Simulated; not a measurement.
# InAgP: one candidate structure, part 2 of 3

Where does InAgP go from the start given, matlockite type (P4/nmm, No. 129)?

DFT PBE, scalar-relativistic, plane waves, PAW. The steps go on from the part before.

## Step 3: Coarse relaxation

The input, input.yaml:

```yaml
crystal:
  lattice:
    - [3.9931195905, 0.0, 0.0]
    - [0.0, 3.9931195905, 0.0]
    - [0.0, 0.0, 7.0273925793]
  atoms:
    - { symbol: In, position: [0.5, 0.0, 0.2055] }
    - { symbol: In, position: [0.0, 0.5, 0.7945] }
    - { symbol: Ag, position: [0.5, 0.0, 0.6485] }
    - { symbol: Ag, position: [0.0, 0.5, 0.3515] }
    - { symbol: P, position: [0.0, 0.0, 0.0] }
    - { symbol: P, position: [0.5, 0.5, 0.0] }
basis:
  ecutwfc: 420
kpoints:
  mp_grid: { grid: [4, 4, 4] }
hamiltonian:
  xc: pbe
scf:
  occupations: { method: gaussian, width: 0.1 }
  lower_state_search: "off"
output:
  forces: true
  stress: true
  eigenvalues: true
relax:
  adjacent_minimum: "off"
  f_tol: 0.04
  max_steps: 70
  cell: { stress_tol: 0.4 }
```

The run is started by

```bash
$ dft run input.yaml --threads 1 --pin off --max-ram 2560MiB --backend cpu --events-out ev --progress --plain --runs-dir out
```

Standard output:

```text
Warning: RAYON_NUM_THREADS=1 ignored (pool sized by the plan → 1); use --threads N
Engine: dft, aarch64-unknown-linux-gnu
Pseudopotentials: kind: paw
Pseudopotential: In, paw, valence charge 13, recommended cutoff 420 eV (normal), In.paw
Pseudopotential: Ag, paw, valence charge 19, recommended cutoff 420 eV (normal), Ag.paw
Pseudopotential: P, paw, valence charge 5, recommended cutoff 420 eV (normal), P.paw
Functional definition: PBE
  parameter kappa = 0.804
  parameter beta = 0.06672455060314922
  exchange = pbe_x(kappa = kappa, mu = beta*pi^2/3)
  correlation = pbe_c(beta = beta)
Crystal: 6 atoms, lattice volume = 112.052 Å³
Basis set: ecut = 420 eV, 2183 PW (Γ), exchange–correlation on 54×54×96 points (8 copies of the dense FFT grid, shifted against one another)
Bands: 45, of which v1, the nominal top of the filled ones, is band 37 counted from 1 (36 counted from 0)
Symmetry: 16 space group operations
Space group: P4/nmm (ITA 129), of the structure as read, at distance tolerance 4.8e-5 Å
k-points: 18 of 64
Non-local potential: In, projectors of the file, l = 0: 2, l = 1: 2, l = 2: 2, l = 3: 2
Non-local potential: Ag, projectors of the file, l = 0: 3, l = 1: 2, l = 2: 2, l = 3: 1
Non-local potential: P, projectors of the file, l = 0: 2, l = 1: 2, l = 2: 2
PAW form: soft (Blöchl's): semilocal exchange-correlation on the pseudo side does not see the compensation charge
PAW one-centre angular grid: In, 590 points (default); XC on 64 Gauss nodes
PAW one-centre angular grid: Ag, 590 points (default); XC on 64 Gauss nodes
PAW one-centre angular grid: P, 110 points (default); XC on 64 Gauss nodes
Initial density: superposition of atomic densities (neutral atoms: chi_scale 0, normalization atom), corrected by the library's trained network
Initial wavefunctions: pseudopotential atomic-orbital guess
Functional: x = pbe(κ = 0.804, μ = 0.2195149727645171), c = pbe(β = 0.06672455060314922)
SCF iter   1: F=—  HF=-27883.610133 eV  |F-HF|=—  |Δ(HF+E_count)|=         —  Δρ=2.87e-3  dr2=2.13e-2  ethr=1.77e-3  ⟨swp⟩=8.8  Hψ=3758  notcnv=0  defer=4
preconditioner: auto → Kerker (q_TF=auto, 2.546 Å⁻¹)  [metal: Δε(μ)=0.049 eV  Ē_g=11.716 eV  σ=0.100 eV  W_gap=0.27  n_scr=36 (ndim 8)  ℏωp=26.7 eV  f_vac=0.000  D(μ)=3.50/eV (n_scr^D=20)]
SCF iter   2: F=—  HF=-27883.608798 eV  |F-HF|=—  |Δ(HF+E_count)|=   1.33e-3  Δρ=1.55e-3  dr2=8.59e-3  ethr=2.88e-5  ⟨swp⟩=2.2  Hψ=1400  notcnv=0  defer=5
SCF iter   3: F=—  HF=-27883.607794 eV  |F-HF|=—  |Δ(HF+E_count)|=   1.00e-3  Δρ=4.53e-4  dr2=7.92e-4  ethr=1.16e-5  ⟨swp⟩=1.9  Hψ=823  notcnv=0  defer=5
SCF iter   4: F=—  HF=-27883.607682 eV  |F-HF|=—  |Δ(HF+E_count)|=   1.13e-4  Δρ=1.97e-4  dr2=5.37e-5  ethr=1.07e-6  ⟨swp⟩=2.1  Hψ=1031  notcnv=0  defer=5
SCF iter   5: F=—  HF=-27883.607668 eV  |F-HF|=—  |Δ(HF+E_count)|=   1.39e-5  Δρ=9.97e-5  dr2=1.91e-5  ethr=7.26e-8  ⟨swp⟩=2.6  Hψ=1432  notcnv=0  defer=5
SCF iter   6: F=—  HF=-27883.607665 eV  |F-HF|=—  |Δ(HF+E_count)|=   2.36e-6  Δρ=2.82e-5  dr2=1.54e-6  ethr=2.58e-8  ⟨swp⟩=2.0  Hψ=983  notcnv=0  defer=5
SCF iter   7: F=-27883.607665 eV  HF=-27883.607665 eV  |F-HF|=1.32e-8  |Δ(HF+E_count)|=   1.25e-7  Δρ=8.99e-6  dr2=9.82e-8  ethr=1.35e-10  ⟨swp⟩=10.1  Hψ=4187  notcnv=0
SCF 1 converged in 7 iterations: F = -27883.607665 eV  dr2 = 9.82e-8
relax step   1: F+E_penalty+E_count = -27883.60766543 eV  Δ(F+E_penalty+E_count) = +0.000e0 eV  max|allowed force component| = 4.259e0 eV/Å  Δτ_max = 0.0000 Å  P = +19.937 GPa  Ω = 112.052 Å³  (7 SCF iters, dr2 threshold 1.00e-7 eV, accepted)
Crystal: 6 atoms, lattice volume = 122.909 Å³
Basis set: ecut = 420 eV, 2399 PW (Γ), exchange–correlation on 54×54×96 points (8 copies of the dense FFT grid, shifted against one another)
Initial density: handed on by an earlier stage of this run
Initial wavefunctions: those handed on with the density
iter 1 solved again at ethr=7.63e-4 eV; its pass at ethr=3.10e-3 eV (dr2=5.65e-1 eV) is discarded
SCF iter   1: F=—  HF=-27885.822095 eV  |F-HF|=—  |Δ(HF+E_count)|=         —  Δρ=1.39e-2  dr2=5.62e-1  ethr=7.63e-4  ⟨swp⟩=1.4  Hψ=4603  notcnv=0
preconditioner: auto → Kerker (q_TF=auto, 2.507 Å⁻¹)  [metal: Δε(μ)=0.038 eV  Ē_g=11.318 eV  σ=0.100 eV  W_gap=0.21  n_scr=36 (ndim 8)  ℏωp=25.5 eV  f_vac=0.000  D(μ)=2.88/eV (n_scr^D=16)]
SCF iter   2: F=—  HF=-27885.748418 eV  |F-HF|=—  |Δ(HF+E_count)|=   7.37e-2  Δρ=6.70e-3  dr2=1.80e-1  ethr=7.60e-4  ⟨swp⟩=2.1  Hψ=935  notcnv=0
SCF iter   3: F=—  HF=-27885.722155 eV  |F-HF|=—  |Δ(HF+E_count)|=   2.63e-2  Δρ=1.60e-3  dr2=1.97e-2  ethr=2.44e-4  ⟨swp⟩=1.8  Hψ=1008  notcnv=0  defer=11
SCF iter   4: F=—  HF=-27885.718911 eV  |F-HF|=—  |Δ(HF+E_count)|=   3.24e-3  Δρ=8.38e-4  dr2=2.27e-3  ethr=2.66e-5  ⟨swp⟩=1.9  Hψ=936  notcnv=0  defer=11
SCF iter   5: F=—  HF=-27885.718424 eV  |F-HF|=—  |Δ(HF+E_count)|=   4.87e-4  Δρ=3.59e-4  dr2=2.86e-4  ethr=3.07e-6  ⟨swp⟩=2.0  Hψ=1034  notcnv=0  defer=11
SCF iter   6: F=—  HF=-27885.718385 eV  |F-HF|=—  |Δ(HF+E_count)|=   3.91e-5  Δρ=1.12e-4  dr2=2.81e-5  ethr=3.86e-7  ⟨swp⟩=2.8  Hψ=1286  notcnv=0  defer=11
SCF iter   7: F=—  HF=-27885.718386 eV  |F-HF|=—  |Δ(HF+E_count)|=   1.28e-6  Δρ=3.65e-5  dr2=2.49e-6  ethr=3.80e-8  ⟨swp⟩=2.0  Hψ=1264  notcnv=0  defer=11
SCF iter   8: F=-27885.718387 eV  HF=-27885.718387 eV  |F-HF|=4.65e-8  |Δ(HF+E_count)|=   5.19e-7  Δρ=1.33e-5  dr2=2.94e-7  ethr=8.11e-10  ⟨swp⟩=10.9  Hψ=3613  notcnv=0
SCF 2 converged in 8 iterations: F = -27885.718387 eV  dr2 = 2.94e-7
relax step   2: F+E_penalty+E_count = -27885.71838678 eV  Δ(F+E_penalty+E_count) = -2.111e0 eV  max|allowed force component| = 1.203e0 eV/Å  Δτ_max = 0.1947 Å  P = +4.792 GPa  Ω = 122.909 Å³  energy of the carried Pulay correction = -4.527e-3 eV  (8 SCF iters, dr2 threshold 6.00e-7 eV, accepted)
Crystal: 6 atoms, lattice volume = 126.111 Å³
Basis set: ecut = 420 eV, 2463 PW (Γ), exchange–correlation on 54×54×96 points (8 copies of the dense FFT grid, shifted against one another)
iter 1 solved again at ethr=2.67e-5 eV; its pass at ethr=3.10e-3 eV (dr2=1.97e-2 eV) is discarded
SCF iter   1: F=—  HF=-27885.898113 eV  |F-HF|=—  |Δ(HF+E_count)|=         —  Δρ=4.84e-3  dr2=1.99e-2  ethr=2.67e-5  ⟨swp⟩=1.9  Hψ=4422  notcnv=0
preconditioner: auto → Resta (q_TF=auto, 2.496 Å⁻¹)  ε∞=6.1  [insulator: Δε(μ)=0.132 eV  Ē_g=11.106 eV  σ=0.100 eV  W_gap=0.59  n_scr=36 (ndim 8)  ℏωp=25.2 eV  f_vac=0.000  D(μ)=2.17/eV (n_scr^D=14)  ε∞_Penn≈6.1]
SCF iter   2: F=—  HF=-27885.893694 eV  |F-HF|=—  |Δ(HF+E_count)|=   4.42e-3  Δρ=2.23e-3  dr2=3.22e-3  ethr=2.67e-5  ⟨swp⟩=2.0  Hψ=1107  notcnv=0
SCF iter   3: F=—  HF=-27885.893429 eV  |F-HF|=—  |Δ(HF+E_count)|=   2.65e-4  Δρ=5.72e-4  dr2=3.35e-4  ethr=4.36e-6  ⟨swp⟩=2.1  Hψ=1125  notcnv=0
SCF iter   4: F=—  HF=-27885.893448 eV  |F-HF|=—  |Δ(HF+E_count)|=   1.90e-5  Δρ=6.74e-5  dr2=6.97e-6  ethr=4.53e-7  ⟨swp⟩=2.0  Hψ=1155  notcnv=0
SCF iter   5: F=—  HF=-27885.893449 eV  |F-HF|=—  |Δ(HF+E_count)|=   1.53e-6  Δρ=2.38e-5  dr2=8.53e-7  ethr=8.11e-10  ⟨swp⟩=8.3  Hψ=3857  notcnv=0
SCF iter   6: F=-27885.893449 eV  HF=-27885.893449 eV  |F-HF|=1.24e-7  |Δ(HF+E_count)|=   1.84e-7  Δρ=1.27e-5  dr2=2.03e-7  ethr=8.11e-10  ⟨swp⟩=4.8  Hψ=2707  notcnv=0
SCF 3 converged in 6 iterations: F = -27885.893449 eV  dr2 = 2.03e-7
relax step   3: F+E_penalty+E_count = -27885.89344932 eV  Δ(F+E_penalty+E_count) = -1.751e-1 eV  max|allowed force component| = 3.587e-1 eV/Å  Δτ_max = 0.0858 Å  P = +2.632 GPa  Ω = 126.111 Å³  energy of the carried Pulay correction = -5.783e-3 eV  (6 SCF iters, dr2 threshold 6.00e-7 eV, accepted)
[... from here on, the SCF cycles and remarks between the steps are left out ...]
relax step   4: F+E_penalty+E_count = -27885.94696827 eV  Δ(F+E_penalty+E_count) = -5.352e-2 eV  max|allowed force component| = 1.306e-1 eV/Å  Δτ_max = 0.0428 Å  P = +0.298 GPa  Ω = 130.695 Å³  energy of the carried Pulay correction = -7.524e-3 eV  (6 SCF iters, dr2 threshold 6.00e-7 eV, accepted)
relax step   5: F+E_penalty+E_count = -27885.95290131 eV  Δ(F+E_penalty+E_count) = -5.933e-3 eV  max|allowed force component| = 7.168e-2 eV/Å  Δτ_max = 0.0250 Å  P = -0.028 GPa  Ω = 131.116 Å³  energy of the carried Pulay correction = -7.681e-3 eV  (5 SCF iters, dr2 threshold 6.00e-7 eV, accepted)
relax step   6: F+E_penalty+E_count = -27885.98697021 eV  Δ(F+E_penalty+E_count) = -3.407e-2 eV  max|allowed force component| = 1.046e-1 eV/Å  Δτ_max = 0.1664 Å  P = -0.515 GPa  Ω = 130.669 Å³  energy of the carried Pulay correction = -7.515e-3 eV  (7 SCF iters, dr2 threshold 3.21e-7 eV, accepted)
relax step   7: F+E_penalty+E_count = -27886.13271081 eV  Δ(F+E_penalty+E_count) = -1.457e-1 eV  max|allowed force component| = 2.446e-1 eV/Å  Δτ_max = 0.1983 Å  P = -0.305 GPa  Ω = 128.942 Å³  energy of the carried Pulay correction = -6.866e-3 eV  (7 SCF iters, dr2 threshold 6.00e-7 eV, accepted)
relax step   8: F+E_penalty+E_count = -27886.32578974 eV  Δ(F+E_penalty+E_count) = -1.931e-1 eV  max|allowed force component| = 4.019e-1 eV/Å  Δτ_max = 0.1954 Å  P = +0.504 GPa  Ω = 127.142 Å³  energy of the carried Pulay correction = -6.180e-3 eV  (7 SCF iters, dr2 threshold 6.00e-7 eV, accepted)
relax step   9: F+E_penalty+E_count = -27886.48190777 eV  Δ(F+E_penalty+E_count) = -1.561e-1 eV  max|allowed force component| = 3.037e-1 eV/Å  Δτ_max = 0.1949 Å  P = +0.944 GPa  Ω = 126.402 Å³  energy of the carried Pulay correction = -5.895e-3 eV  (7 SCF iters, dr2 threshold 6.00e-7 eV, accepted)
relax step  10: F+E_penalty+E_count = -27886.56403022 eV  Δ(F+E_penalty+E_count) = -8.212e-2 eV  max|allowed force component| = 2.547e-1 eV/Å  Δτ_max = 0.1950 Å  P = +1.445 GPa  Ω = 126.476 Å³  energy of the carried Pulay correction = -5.924e-3 eV  (7 SCF iters, dr2 threshold 6.00e-7 eV, accepted)
relax step  11: F+E_penalty+E_count = -27886.47476806 eV  Δ(F+E_penalty+E_count) = +8.926e-2 eV  max|allowed force component| = 5.400e-1 eV/Å  Δτ_max = 0.1811 Å  P = -1.948 GPa  Ω = 136.250 Å³  energy of the carried Pulay correction = -9.550e-3 eV  (7 SCF iters, dr2 threshold 6.00e-7 eV, rejected (line search))
relax step  12: F+E_penalty+E_count = -27886.59830155 eV  Δ(F+E_penalty+E_count) = -3.427e-2 eV  max|allowed force component| = 2.985e-1 eV/Å  Δτ_max = 0.0930 Å  P = +0.129 GPa  Ω = 129.513 Å³  energy of the carried Pulay correction = -7.081e-3 eV  (9 SCF iters, accepted)
relax step  13: F+E_penalty+E_count = -27886.61269981 eV  Δ(F+E_penalty+E_count) = -1.440e-2 eV  max|allowed force component| = 4.845e-2 eV/Å  Δτ_max = 0.0696 Å  P = -0.451 GPa  Ω = 130.394 Å³  energy of the carried Pulay correction = -7.412e-3 eV  (6 SCF iters, dr2 threshold 6.00e-7 eV, accepted)
relax step  14: F+E_penalty+E_count = -27886.61508759 eV  Δ(F+E_penalty+E_count) = -2.388e-3 eV  max|allowed force component| = 2.867e-2 eV/Å  Δτ_max = 0.0128 Å  P = +0.241 GPa  Ω = 129.302 Å³  energy of the carried Pulay correction = -7.002e-3 eV  (6 SCF iters, dr2 threshold 6.00e-7 eV, accepted)
relax step  15: F+E_penalty+E_count = -27886.67232891 eV  Δ(F+E_penalty+E_count) = -5.724e-2 eV  max|allowed force component| = 2.917e-2 eV/Å  Δτ_max = 0.0000 Å  P = +1.045 GPa  Ω = 129.302 Å³  stress off target by 1.47e0 GPa  SCF on the basis re-selected at this cell (its energy is not comparable with the rows above)  (7 SCF iters)
relax step  16: F+E_penalty+E_count = -27886.69195744 eV  Δ(F+E_penalty+E_count) = -1.963e-2 eV  max|allowed force component| = 1.266e-2 eV/Å  Δτ_max = 0.0300 Å  P = +0.381 GPa  Ω = 131.465 Å³  energy of the carried Pulay correction = -6.518e-4 eV  (6 SCF iters, dr2 threshold 6.00e-7 eV, accepted)
relax step  17: F+E_penalty+E_count = -27886.69804301 eV  Δ(F+E_penalty+E_count) = -6.086e-3 eV  max|allowed force component| = 2.073e-2 eV/Å  Δτ_max = 0.0437 Å  P = -0.028 GPa  Ω = 133.333 Å³  energy of the carried Pulay correction = -1.248e-3 eV  (6 SCF iters, dr2 threshold 6.00e-7 eV, accepted)
Basis set: ecut = 420 eV, 2579 PW (Γ), exchange–correlation on 64×64×80 points (8 copies of the dense FFT grid, shifted against one another)
iter 1 solved again at ethr=1.48e-7 eV; its pass at ethr=3.10e-3 eV (dr2=1.10e-4 eV) is discarded
SCF iter   1: F=—  HF=-27886.699245 eV  |F-HF|=—  |Δ(HF+E_count)|=         —  Δρ=9.21e-5  dr2=1.94e-6  ethr=1.48e-7  ⟨swp⟩=3.9  Hψ=5589  notcnv=0
preconditioner: auto → LDOS  [metal: Δε(μ)=0.035 eV  Ē_g=11.111 eV  σ=0.100 eV  W_gap=0.19  n_scr=28 (ndim 8)  ℏωp=24.5 eV  f_vac=0.016  D(μ)=4.70/eV (n_scr^D=36)  β→1.0]
SCF iter   2: F=—  HF=-27886.699195 eV  |F-HF|=—  |Δ(HF+E_count)|=   5.07e-5  Δρ=3.00e-5  dr2=7.77e-7  ethr=2.62e-9  ⟨swp⟩=2.2  Hψ=1493  notcnv=0
SCF iter   3: F=—  HF=-27886.699194 eV  |F-HF|=—  |Δ(HF+E_count)|=   3.17e-7  Δρ=8.37e-6  dr2=7.32e-8  ethr=1.05e-9  ⟨swp⟩=2.0  Hψ=1491  notcnv=0
SCF iter   4: F=—  HF=-27886.699194 eV  |F-HF|=—  |Δ(HF+E_count)|=   1.97e-8  Δρ=1.82e-6  dr2=9.19e-9  ethr=9.89e-11  ⟨swp⟩=2.1  Hψ=1336  notcnv=0
SCF iter   5: F=-27886.699194 eV  HF=-27886.699194 eV  |F-HF|=1.27e-9  |Δ(HF+E_count)|=  9.82e-11  Δρ=9.63e-7  dr2=1.65e-9  ethr=5.19e-12  ⟨swp⟩=7.8  Hψ=3214  notcnv=0
SCF 18 converged in 5 iterations: F = -27886.699194 eV  dr2 = 1.65e-9
relax step  18: F+E_penalty+E_count = -27886.69919432 eV  Δ(F+E_penalty+E_count) = -1.151e-3 eV  max|allowed force component| = 2.075e-2 eV/Å  Δτ_max = 0.0000 Å  P = -0.037 GPa  Ω = 133.333 Å³  stress off target by 1.03e-1 GPa  SCF on the basis re-selected at this cell (its energy is not comparable with the rows above)  (5 SCF iters)
basis re-selected at this cell: Δ(F+E_penalty+E_count) = -1.151e-3 eV, ΔP = -0.010 GPa vs the last step (what re-selecting the basis moved, of the pressure what is left beyond the Pulay correction that the steps carried, after the strain that the cell walked since its last selection, with what the two solves' SCF thresholds leave and, on support functions, any second-order correction that the steps lacked; it is no measure of the basis error at this ecutwfc). The dense FFT grid was sized anew with the basis: this SCF ran on 32×32×40 points, the steps before it on 32×32×45, so part of this shift can come from that change (see relax.cell in the input reference). This SCF's stress stands 1.03e-1 GPa from its target on what of the cell is left free (relax.cell.stress_tol is 4.00e-1 GPa) and its largest allowed force component is 2.08e-2 eV/Å (relax.f_tol is 4.00e-2 eV/Å): within both
SCF converged after 5 iterations
Free energy (F): -27886.699194 eV
Harris-Foulkes:  -27886.699194 eV  (|F-HF|=1.27e-9)
Internal energy: -27886.675711 eV  (E = F + TS)
E sigma→0 (E₀):  -27886.687453 eV
Entropy (-TS):   -0.023483 eV (-3.914 meV/atom)
Fermi energy:    10.454951 eV
--- Per-component energies (eV) ---
  E_band       = -744.477836
  E_kinetic    = 1670.680305
  E_local      = -8708.328568  (includes V_loc(G=0)·N_el)
  E_nonlocal   = 960.148885
  E_hartree    = 3777.341906
  E_xc         = -921.749577
  E_vxc        = -787.392373  (∫ρ·V_xc dr)
  E_paw        = -17246.054395  (= ΣΔE_a)
  E_vpaw       = -1434.272127  (= ΣTr[D̂ρ^β])
  E_aug_tail   = 0.000682  (compensation charges beyond the density's cutoff)
  E_ewald      = -7418.714948
  E_smearing   = -0.023483  (= −TS)
  E_closure    = -0.000000  (closes the sum)
  Σ components = -27886.699194   (vs F -27886.699194, Δ=0.00e0)
--- Forces (eV/Å), atoms counted from 1 ---
  atom   1  In     0.00000000     0.00000000     0.00423929
  atom   2  In     0.00000000     0.00000000    -0.00423929
  atom   3  Ag     0.00000000     0.00000000     0.02075024
  atom   4  Ag     0.00000000     0.00000000    -0.02075024
  atom   5  P      0.00000000     0.00000000     0.00000000
  atom   6  P      0.00000000     0.00000000    -0.00000000
  max |Σ_I F_I| component: 0.00e0 eV/Å
--- Stress (GPa, compression-positive) ---
       -0.004351       0.000000       0.000000
        0.000000      -0.004351       0.000000
        0.000000       0.000000      -0.102596
  P = ⅓ Tr σ = -0.0371 GPa (-0.371 kbar)
--- Band table (eV; the first three rows and the last of 18) ---
  k-point 0: bands = ["-81.9653", "-81.9652", "-45.4507", "-45.4502", "-45.4373", "-45.4373", "-45.4369", "-45.4369", "-4.2118", "-4.1933", "-4.1828", "-4.1700", "-4.1700", "-4.1648", "-4.1598", "-4.1330", "-4.1236", "-4.1236", "-1.6381", "1.0186", "3.6436", "4.6501", "4.6501", "4.7119", "5.0631", "5.5514", "5.5514", "5.5679", "5.8153", "6.1174", "6.7271", "6.9671", "7.2924", "7.2924", "8.6759", "10.6696", "10.6745", "10.6745", "11.9847", "12.3954", "12.7358", "12.7358", "13.6920", "13.6920", "15.1644"]
  k-point 1: bands = ["-81.9653", "-81.9652", "-45.4507", "-45.4502", "-45.4373", "-45.4373", "-45.4369", "-45.4369", "-4.2045", "-4.1838", "-4.1814", "-4.1665", "-4.1638", "-4.1638", "-4.1541", "-4.1344", "-4.1277", "-4.1277", "-1.5953", "1.0201", "3.2827", "4.6133", "4.6133", "4.9374", "5.0448", "5.4826", "5.4826", "5.5739", "5.6407", "5.8082", "6.7348", "7.5567", "7.5567", "7.9528", "8.7829", "10.5973", "10.6159", "10.7589", "10.7589", "11.5669", "11.5669", "12.8035", "14.9139", "15.0801", "15.0801"]
  k-point 2: bands = ["-81.9653", "-81.9652", "-45.4507", "-45.4503", "-45.4372", "-45.4372", "-45.4369", "-45.4369", "-4.1919", "-4.1799", "-4.1786", "-4.1741", "-4.1555", "-4.1555", "-4.1435", "-4.1358", "-4.1339", "-4.1339", "-1.5499", "1.0216", "2.9911", "4.5776", "4.5776", "5.0268", "5.1384", "5.4057", "5.4242", "5.4242", "5.5802", "5.8008", "6.7423", "7.8566", "7.8566", "8.3351", "9.2842", "10.4767", "10.5661", "10.8405", "10.8405", "10.8830", "10.8830", "11.4627", "15.1272", "15.8339", "15.8339"]
  k-point 17: bands = ["-81.9653", "-81.9653", "-45.4505", "-45.4505", "-45.4374", "-45.4374", "-45.4369", "-45.4369", "-4.1707", "-4.1707", "-4.1680", "-4.1680", "-4.1643", "-4.1643", "-4.1496", "-4.1496", "-4.1489", "-4.1489", "0.0799", "0.0799", "3.5124", "3.5124", "5.3516", "5.3516", "5.3675", "5.3675", "5.4890", "5.4890", "6.0149", "6.0149", "6.1249", "6.1249", "6.8199", "6.8199", "6.9028", "6.9028", "12.1281", "12.1281", "13.3034", "13.3034", "14.0024", "14.0024", "14.0852", "14.0852", "15.5894"]
--- Relaxed structure (16 steps of the walk, 15 accepted, 2 SCFs on fresh bases) ---
  F+E_penalty+E_count = -27886.69919432 eV   max|allowed force component| = 2.075e-2 eV/Å   (the final SCF, on the basis selected at the relaxed cell)
  cell:  # Å, volume = 133.3331 Å³
    - [4.7301685739151, 1.5951928196626965e-34, 0.0]
    - [-1.435673537696427e-33, 4.7301685739151, 0.0]
    - [0.0, 0.0, 5.959155327652697]
  atoms:
    - { symbol: In, position: [0.5, 2.543442779742252e-35, 0.3213849759998899] }
    - { symbol: In, position: [-1.6566918649284097e-34, 0.5, 0.6786150240001103] }
    - { symbol: Ag, position: [0.5, 2.0912751744547406e-35, 0.7926826298535844] }
    - { symbol: Ag, position: [1.764709681747094e-34, 0.5, 0.20731737014641566] }
    - { symbol: P, position: [-6.091702460123418e-35, -3.146332920125601e-35, 4.114194220216271e-19] }
    - { symbol: P, position: [0.5, 0.5, 4.1141942202162737e-19] }
```

It took 1.9 min on 1 thread of Arm Neoverse V2, shared host; peak memory 0.43 GiB.

Step by step:

```
step  energy from step 1 (eV/cell)  largest force component (eV/Å)  pressure (GPa)  volume (Å³)
   1                        0.0000                          4.2593           19.94       112.05
   2                       -2.1107                          1.2031            4.79       122.91
   3                       -2.2858                          0.3587            2.63       126.11
   4                       -2.3393                          0.1306            0.30       130.69
   5                       -2.3452                          0.0717           -0.03       131.12
   6                       -2.3793                          0.1046           -0.51       130.67
   7                       -2.5250                          0.2446           -0.31       128.94
   8                       -2.7181                          0.4019            0.50       127.14
   9                       -2.8742                          0.3037            0.94       126.40
  10                       -2.9564                          0.2547            1.45       126.48
  11                       -2.8671                          0.5400           -1.95       136.25
  12                       -2.9906                          0.2985            0.13       129.51
  13                       -3.0050                          0.0485           -0.45       130.39
  14                       -3.0074                          0.0287            0.24       129.30
  15                       -3.0647                          0.0292            1.05       129.30
  16                       -3.0843                          0.0127            0.38       131.47
  17                       -3.0904                          0.0207           -0.03       133.33
  18                       -3.0915                          0.0208           -0.04       133.33
```

Step 1 is the start. Steps 15, 18 each repeat the geometry before them on a plane-wave basis chosen anew, so the energy can jump there without any move. Step 11 was tried and not accepted.

|  | before | after | change |
| --- | --- | --- | --- |
| a (Å) | 3.993 | 4.730 | +18.5 % |
| b (Å) | 3.993 | 4.730 | +18.5 % |
| c (Å) | 7.027 | 5.959 | -15.2 % |
| volume (Å³/atom) | 18.68 | 22.22 | +19.0 % |
| shortest distance (Å) | 2.464 | 2.668 | +8.3 % |
| space group (0.01 Å) | P4/nmm | P4/nmm | same |

The run keeps the 16 symmetry operations of the start, so it could not have lowered the symmetry.

(Part 2 of 3 ends here.)
